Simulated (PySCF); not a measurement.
# RbS⁺ (triplet): changing the method

What do other methods print for RbS⁺ (triplet)?

The runs use PySCF 2.14.0; method and basis as typed in the scripts.

3 further runs of the same task are left out: 2 for a known fault of the program, 1 that didn't finish.

## 1. Starting geometry

RbS⁺ (triplet): 2 atoms, charge 1, spin multiplicity 3.

Bond lengths: Rb1–S2 3.071 Å.

## 2. The base run

Input file input.py:

```python
from pyscf import gto, scf, mp

mol = gto.M(
    atom='Rb 0 0 0; S 0 0 3.071',
    basis='def2-svpd',
    ecp={'Rb': 'def2-svpd'},
    charge=1,
    spin=2,
    verbose=3,
)
mf = scf.UHF(mol)
mf.kernel()
mp.MP2(mf).kernel()
mf.dip_moment()
print('orbital energies (hartree):', [e[max(0, n-3):n+3].round(4) for e, n in zip(mf.mo_energy, mol.nelec)])
```

On the command line:

```bash
$ OMP_NUM_THREADS=1 python input.py
```

What it wrote:

```text
converged SCF energy = -421.034693328673  <S^2> = 2.0094857  2S+1 = 3.0063171
E(UMP2) = -421.182276183376  E_corr = -0.147582854702263
E(SCS-UMP2) = -421.177944912875  E_corr = -0.143251584201662

WARN: System has nonzero charge 1; the dipole moment is origin-dependent.
Location of origin: [0. 0. 0.]

Dipole moment(X, Y, Z, Debye): -0.00000, -0.00000,  1.27073
orbital energies (hartree): [array([-0.6538, -0.6538, -0.5935, -0.1247, -0.084 , -0.084 ]), array([-0.9892, -0.9365, -0.5524, -0.1648, -0.1648, -0.1235])]
```

Run time: 1 s. Hardware: 1 thread of Arm Neoverse V2, shared host; peak memory 0.13 GiB.

In short: E(SCF) = -421.034693 Eh, E(MP2) − E(SCF) = -0.14758 Eh, ⟨S²⟩ = 2.009.

The bond length is a typed value, not an optimised one. The dipole of an ion depends on the origin. The triplet is typed in the script; nothing here shows that it is the ground state.

## 3. Olyp (UKS)

Run 1 changes functional: none (Hartree–Fock) → olyp; SCF type: UHF → UKS; step after the SCF: mp2 → analyze.

Edit input.py of step 2 so:

```diff
@@ -1,2 +1,2 @@
-from pyscf import gto, scf, mp
+from pyscf import gto, dft
 
@@ -10,5 +10,5 @@
 )
-mf = scf.UHF(mol)
+mf = dft.UKS(mol, xc='olyp')
 mf.kernel()
-mp.MP2(mf).kernel()
+mf.mulliken_pop()
 mf.dip_moment()
```

On the command line:

```bash
$ OMP_NUM_THREADS=1 python input.py
```

What it wrote:

```text
converged SCF energy = -421.950854665757  <S^2> = 2.0040617  2S+1 = 3.0027066
 ** Mulliken pop       alpha | beta **
pop of  0 Rb 4s        0.28129 | 0.28141
pop of  0 Rb 5s        0.38526 | 0.38569
pop of  0 Rb 6s        0.33187 | 0.33221
pop of  0 Rb 7s        0.00860 | 0.01349
pop of  0 Rb 8s       -0.00075 | -0.00224
pop of  0 Rb 4px       0.86863 | 0.86771
pop of  0 Rb 4py       0.86863 | 0.86771
pop of  0 Rb 4pz       0.87542 | 0.87548
pop of  0 Rb 5px       0.13039 | 0.13088
pop of  0 Rb 5py       0.13039 | 0.13088
pop of  0 Rb 5pz       0.11718 | 0.12041
pop of  0 Rb 6px       0.00100 | 0.00077
pop of  0 Rb 6py       0.00100 | 0.00077
pop of  0 Rb 6pz       0.00162 | -0.00185
pop of  0 Rb 7px      -0.00007 | -0.00004
pop of  0 Rb 7py      -0.00007 | -0.00004
pop of  0 Rb 7pz      -0.00015 | -0.00002
pop of  0 Rb 4dxy      0.00000 | 0.00000
pop of  0 Rb 4dyz      0.00118 | 0.00000
pop of  0 Rb 4dz^2     0.00632 | 0.00978
pop of  0 Rb 4dxz      0.00118 | 0.00000
pop of  0 Rb 4dx2-y2    0.00000 | 0.00000
pop of  0 Rb 5dxy      0.00000 | 0.00000
pop of  0 Rb 5dyz      0.00076 | -0.00001
pop of  0 Rb 5dz^2     0.00022 | -0.00134
pop of  0 Rb 5dxz      0.00076 | -0.00001
pop of  0 Rb 5dx2-y2    0.00000 | 0.00000
pop of  1 S 1s        0.99971 | 0.99971
pop of  1 S 2s        0.99296 | 0.99290
pop of  1 S 3s        0.70069 | 0.67485
pop of  1 S 4s        0.30755 | 0.31315
pop of  1 S 5s       -0.00584 | 0.02232
pop of  1 S 2px       0.99054 | 0.98219
pop of  1 S 2py       0.99054 | 0.98219
pop of  1 S 2pz       0.99032 | 0.99008
pop of  1 S 3px       0.43199 | 0.01882
pop of  1 S 3py       0.43199 | 0.01882
pop of  1 S 3pz       0.40597 | 0.38399
pop of  1 S 4px       0.55503 | -0.00095
pop of  1 S 4py       0.55503 | -0.00095
pop of  1 S 4pz       0.56135 | 0.56218
pop of  1 S 5px       0.01888 | 0.00023
pop of  1 S 5py       0.01888 | 0.00023
pop of  1 S 5pz       0.03682 | 0.04514
pop of  1 S 3dxy      0.00000 | 0.00000
pop of  1 S 3dyz      0.00028 | 0.00001
pop of  1 S 3dz^2     0.00140 | 0.00079
pop of  1 S 3dxz      0.00028 | 0.00001
pop of  1 S 3dx2-y2    0.00000 | 0.00000
pop of  1 S 4dxy      0.00000 | 0.00000
pop of  1 S 4dyz      0.00137 | 0.00038
pop of  1 S 4dz^2     0.00220 | 0.00189
pop of  1 S 4dxz      0.00137 | 0.00038
pop of  1 S 4dx2-y2    0.00000 | 0.00000
In total            13.00000 | 11.00000
 ** Mulliken atomic charges   ( Nelec_alpha | Nelec_beta ) **
charge of  0Rb =      0.97770  (     4.01068      4.01162 )
charge of  1S =      0.02230  (     8.98932      6.98838 )

WARN: System has nonzero charge 1; the dipole moment is origin-dependent.
Location of origin: [0. 0. 0.]

Dipole moment(X, Y, Z, Debye): -0.00000,  0.00000,  1.47818
orbital energies (hartree): [array([-0.4643, -0.4643, -0.4268, -0.2187, -0.1401, -0.1373]), array([-0.7754, -0.7388, -0.3954, -0.3734, -0.3734, -0.2183])]
```

It took 2.4 s on 1 thread of Arm Neoverse V2, shared host; peak memory 0.21 GiB.

This run: E(SCF) = -421.950855 Eh, ⟨S²⟩ = 2.004.

## 4. TDHF

Run 2 changes step after the SCF: mp2 → tddft; number of roots: none → 8.

Edit input.py of step 2 so:

```diff
@@ -1,2 +1,2 @@
-from pyscf import gto, scf, mp
+from pyscf import gto, scf, tdscf
 
@@ -12,3 +12,6 @@
 mf.kernel()
-mp.MP2(mf).kernel()
+td = tdscf.TDHF(mf)
+td.nstates = 8
+td.kernel()
+td.analyze(verbose=3)
 mf.dip_moment()
```

On the command line:

```bash
$ OMP_NUM_THREADS=1 python input.py
```

What it wrote:

```text
converged SCF energy = -421.034693328673  <S^2> = 2.0094857  2S+1 = 3.0063171
Excitation energies (eV)
[0.38803757 0.38803757 7.44135376 8.40210949 8.75680834 8.75680834
 9.11044999 9.38245079]

** Excitation energies and oscillator strengths **
Excited State   1:      0.38804 eV   3195.16 nm  f=0.0000
Excited State   2:      0.38804 eV   3195.16 nm  f=0.0000
Excited State   3:      7.44135 eV    166.62 nm  f=0.0329
Excited State   4:      8.40211 eV    147.56 nm  f=0.0842
Excited State   5:      8.75681 eV    141.59 nm  f=0.0087
Excited State   6:      8.75681 eV    141.59 nm  f=0.0087
Excited State   7:      9.11045 eV    136.09 nm  f=0.0050
Excited State   8:      9.38245 eV    132.14 nm  f=0.0011

WARN: System has nonzero charge 1; the dipole moment is origin-dependent.
Location of origin: [0. 0. 0.]

Dipole moment(X, Y, Z, Debye): -0.00000, -0.00000,  1.27073
orbital energies (hartree): [array([-0.6538, -0.6538, -0.5935, -0.1247, -0.084 , -0.084 ]), array([-0.9892, -0.9365, -0.5524, -0.1648, -0.1648, -0.1235])]
```

It took 33 s on 1 thread of Arm Neoverse V2, shared host; peak memory 0.3 GiB.

Outcome: E(SCF) = -421.034693 Eh (no change), ⟨S²⟩ = 2.009, excitations 0.39, 0.39, 7.44, 8.40, 8.76 eV.

Spectrum from the printed roots.

excitation energy (eV) (relative intensity): 7.44 (39), 8.40 (100), 8.76 (21), 9.11 (6), 9.38 (1)

## 5. Frozen orbitals 5

Run 3 changes frozen orbitals: none → 5.

Edit input.py of step 2 so:

```diff
@@ -12,3 +12,3 @@
 mf.kernel()
-mp.MP2(mf).kernel()
+mp.MP2(mf, frozen=5).kernel()
 mf.dip_moment()
```

On the command line:

```bash
$ OMP_NUM_THREADS=1 python input.py
```

What it wrote:

```text
converged SCF energy = -421.034693328673  <S^2> = 2.0094857  2S+1 = 3.0063171
E(UMP2) = -421.173086589144  E_corr = -0.138393260470363
E(SCS-UMP2) = -421.169456966506  E_corr = -0.134763637833172

WARN: System has nonzero charge 1; the dipole moment is origin-dependent.
Location of origin: [0. 0. 0.]

Dipole moment(X, Y, Z, Debye): -0.00000, -0.00000,  1.27073
orbital energies (hartree): [array([-0.6538, -0.6538, -0.5935, -0.1247, -0.084 , -0.084 ]), array([-0.9892, -0.9365, -0.5524, -0.1648, -0.1648, -0.1235])]
```

Wall time 0.96 s (1 thread of Arm Neoverse V2, shared host).

Result: E(SCF) = -421.034693 Eh (no change), E(MP2) − E(SCF) = -0.13839 Eh, ⟨S²⟩ = 2.009.

## 6. B3lyp5 (UKS)

Run 4 changes functional: none (Hartree–Fock) → b3lyp5; SCF type: UHF → UKS; step after the SCF: mp2 → analyze.

Edit input.py of step 2 so:

```diff
@@ -1,2 +1,2 @@
-from pyscf import gto, scf, mp
+from pyscf import gto, dft
 
@@ -10,5 +10,5 @@
 )
-mf = scf.UHF(mol)
+mf = dft.UKS(mol, xc='b3lyp5')
 mf.kernel()
-mp.MP2(mf).kernel()
+mf.mulliken_pop()
 mf.dip_moment()
```

On the command line:

```bash
$ OMP_NUM_THREADS=1 python input.py
```

What it wrote:

```text
converged SCF energy = -421.855733488971  <S^2> = 2.0031869  2S+1 = 3.0021239
 ** Mulliken pop       alpha | beta **
pop of  0 Rb 4s        0.27962 | 0.27972
pop of  0 Rb 5s        0.37800 | 0.37842
pop of  0 Rb 6s        0.34035 | 0.34066
pop of  0 Rb 7s        0.00608 | 0.00934
pop of  0 Rb 8s       -0.00146 | -0.00225
pop of  0 Rb 4px       0.86266 | 0.86185
pop of  0 Rb 4py       0.86266 | 0.86185
pop of  0 Rb 4pz       0.86850 | 0.86885
pop of  0 Rb 5px       0.13697 | 0.13737
pop of  0 Rb 5py       0.13697 | 0.13737
pop of  0 Rb 5pz       0.12692 | 0.12970
pop of  0 Rb 6px      -0.00009 | 0.00021
pop of  0 Rb 6py      -0.00009 | 0.00021
pop of  0 Rb 6pz      -0.00012 | -0.00219
pop of  0 Rb 7px      -0.00002 | -0.00001
pop of  0 Rb 7py      -0.00002 | -0.00001
pop of  0 Rb 7pz      -0.00011 | -0.00001
pop of  0 Rb 4dxy      0.00000 | 0.00000
pop of  0 Rb 4dyz      0.00124 | 0.00000
pop of  0 Rb 4dz^2     0.00684 | 0.00990
pop of  0 Rb 4dxz      0.00124 | 0.00000
pop of  0 Rb 4dx2-y2    0.00000 | 0.00000
pop of  0 Rb 5dxy      0.00000 | 0.00000
pop of  0 Rb 5dyz     -0.00001 | -0.00001
pop of  0 Rb 5dz^2    -0.00062 | -0.00144
pop of  0 Rb 5dxz     -0.00001 | -0.00001
pop of  0 Rb 5dx2-y2    0.00000 | 0.00000
pop of  1 S 1s        0.99972 | 0.99971
pop of  1 S 2s        0.99261 | 0.99248
pop of  1 S 3s        0.69818 | 0.68052
pop of  1 S 4s        0.30419 | 0.30786
pop of  1 S 5s        0.00391 | 0.02279
pop of  1 S 2px       0.99017 | 0.98116
pop of  1 S 2py       0.99017 | 0.98116
pop of  1 S 2pz       0.98992 | 0.98969
pop of  1 S 3px       0.42626 | 0.01999
pop of  1 S 3py       0.42626 | 0.01999
pop of  1 S 3pz       0.40038 | 0.38580
pop of  1 S 4px       0.56034 | -0.00111
pop of  1 S 4py       0.56034 | -0.00111
pop of  1 S 4pz       0.56600 | 0.56592
pop of  1 S 5px       0.02083 | 0.00021
pop of  1 S 5py       0.02083 | 0.00021
pop of  1 S 5pz       0.03775 | 0.04201
pop of  1 S 3dxy      0.00000 | 0.00000
pop of  1 S 3dyz      0.00028 | 0.00001
pop of  1 S 3dz^2     0.00136 | 0.00083
pop of  1 S 3dxz      0.00028 | 0.00001
pop of  1 S 3dx2-y2    0.00000 | 0.00000
pop of  1 S 4dxy      0.00000 | 0.00000
pop of  1 S 4dyz      0.00138 | 0.00033
pop of  1 S 4dz^2     0.00198 | 0.00170
pop of  1 S 4dxz      0.00138 | 0.00033
pop of  1 S 4dx2-y2    0.00000 | 0.00000
In total            13.00000 | 11.00000
 ** Mulliken atomic charges   ( Nelec_alpha | Nelec_beta ) **
charge of  0Rb =      0.98502  (     4.00548      4.00951 )
charge of  1S =      0.01498  (     8.99452      6.99049 )

WARN: System has nonzero charge 1; the dipole moment is origin-dependent.
Location of origin: [0. 0. 0.]

Dipole moment(X, Y, Z, Debye):  0.00000, -0.00000,  1.44694
orbital energies (hartree): [array([-0.5034, -0.5034, -0.4637, -0.1918, -0.1195, -0.117 ]), array([-0.8237, -0.7933, -0.4366, -0.3464, -0.3464, -0.1909])]
```

It took 2.4 s on 1 thread of Arm Neoverse V2, shared host.

Result: E(SCF) = -421.855733 Eh, ⟨S²⟩ = 2.003.

## 7. Population analysis

Run 5 changes step after the SCF: mp2 → analyze.

Edit input.py of step 2 so:

```diff
@@ -1,2 +1,2 @@
-from pyscf import gto, scf, mp
+from pyscf import gto, scf
 
@@ -12,3 +12,3 @@
 mf.kernel()
-mp.MP2(mf).kernel()
+mf.mulliken_pop()
 mf.dip_moment()
```

On the command line:

```bash
$ OMP_NUM_THREADS=1 python input.py
```

What it wrote:

```text
converged SCF energy = -421.034693328673  <S^2> = 2.0094857  2S+1 = 3.0063171
 ** Mulliken pop       alpha | beta **
pop of  0 Rb 4s        0.27335 | 0.27350
pop of  0 Rb 5s        0.34845 | 0.34909
pop of  0 Rb 6s        0.37626 | 0.37636
pop of  0 Rb 7s       -0.00020 | 0.00153
pop of  0 Rb 8s        0.00031 | 0.00038
pop of  0 Rb 4px       0.86307 | 0.86274
pop of  0 Rb 4py       0.86307 | 0.86274
pop of  0 Rb 4pz       0.86845 | 0.86957
pop of  0 Rb 5px       0.13706 | 0.13741
pop of  0 Rb 5py       0.13706 | 0.13741
pop of  0 Rb 5pz       0.12748 | 0.13076
pop of  0 Rb 6px      -0.00002 | -0.00014
pop of  0 Rb 6py      -0.00002 | -0.00014
pop of  0 Rb 6pz       0.00266 | 0.00059
pop of  0 Rb 7px       0.00000 | 0.00001
pop of  0 Rb 7py       0.00000 | 0.00001
pop of  0 Rb 7pz      -0.00019 | -0.00004
pop of  0 Rb 4dxy      0.00000 | 0.00000
pop of  0 Rb 4dyz      0.00058 | 0.00000
pop of  0 Rb 4dz^2     0.00390 | 0.00810
pop of  0 Rb 4dxz      0.00058 | 0.00000
pop of  0 Rb 4dx2-y2    0.00000 | 0.00000
pop of  0 Rb 5dxy      0.00000 | 0.00000
pop of  0 Rb 5dyz      0.00044 | -0.00001
pop of  0 Rb 5dz^2     0.00064 | 0.00032
pop of  0 Rb 5dxz      0.00044 | -0.00001
pop of  0 Rb 5dx2-y2    0.00000 | 0.00000
pop of  1 S 1s        0.99975 | 0.99975
pop of  1 S 2s        0.99628 | 0.99619
pop of  1 S 3s        0.65634 | 0.64085
pop of  1 S 4s        0.35313 | 0.34596
pop of  1 S 5s       -0.01361 | 0.01193
pop of  1 S 2px       0.99200 | 0.98363
pop of  1 S 2py       0.99200 | 0.98363
pop of  1 S 2pz       0.99192 | 0.99172
pop of  1 S 3px       0.41286 | 0.01731
pop of  1 S 3py       0.41286 | 0.01731
pop of  1 S 3pz       0.38650 | 0.37205
pop of  1 S 4px       0.58067 | -0.00095
pop of  1 S 4py       0.58067 | -0.00095
pop of  1 S 4pz       0.59226 | 0.59247
pop of  1 S 5px       0.01206 | 0.00002
pop of  1 S 5py       0.01206 | 0.00002
pop of  1 S 5pz       0.03433 | 0.03553
pop of  1 S 3dxy      0.00000 | 0.00000
pop of  1 S 3dyz      0.00031 | 0.00001
pop of  1 S 3dz^2     0.00164 | 0.00277
pop of  1 S 3dxz      0.00031 | 0.00001
pop of  1 S 3dx2-y2    0.00000 | 0.00000
pop of  1 S 4dxy      0.00000 | 0.00000
pop of  1 S 4dyz      0.00096 | -0.00002
pop of  1 S 4dz^2     0.00036 | 0.00064
pop of  1 S 4dxz      0.00096 | -0.00002
pop of  1 S 4dx2-y2    0.00000 | 0.00000
In total            13.00000 | 11.00000
 ** Mulliken atomic charges   ( Nelec_alpha | Nelec_beta ) **
charge of  0Rb =      0.98644  (     4.00338      4.01018 )
charge of  1S =      0.01356  (     8.99662      6.98982 )

WARN: System has nonzero charge 1; the dipole moment is origin-dependent.
Location of origin: [0. 0. 0.]

Dipole moment(X, Y, Z, Debye): -0.00000, -0.00000,  1.27073
orbital energies (hartree): [array([-0.6538, -0.6538, -0.5935, -0.1247, -0.084 , -0.084 ]), array([-0.9892, -0.9365, -0.5524, -0.1648, -0.1648, -0.1235])]
```

Wall time 0.73 s (1 thread of Arm Neoverse V2, shared host).

Outcome: E(SCF) = -421.034693 Eh (no change), ⟨S²⟩ = 2.009.

## 8. All runs together

```
                run  E(SCF) (hartree)  from base (eV)                           after the SCF
               base       -421.034693               0               MP2 correlation -4.016 eV
         olyp (UKS)       -421.950855  not comparable                                     n/a
               TDHF       -421.034693          0.0000               lowest root found 0.39 eV
  frozen orbitals 5       -421.034693          0.0000  MP2 correlation -3.766 eV, core frozen
       b3lyp5 (UKS)       -421.855733  not comparable                                     n/a
population analysis       -421.034693          0.0000                                     n/a
```

Wall time on 1 thread of Arm Neoverse V2, shared host, start-up included: base 1 s; olyp (UKS) 2.4 s; TDHF 33 s; frozen orbitals 5 0.96 s; b3lyp5 (UKS) 2.4 s; population analysis 0.73 s.

Total energies of different functionals can't be compared with each other; differences within one functional can. The dearest run is “TDHF”, at 33 s against 1 s.
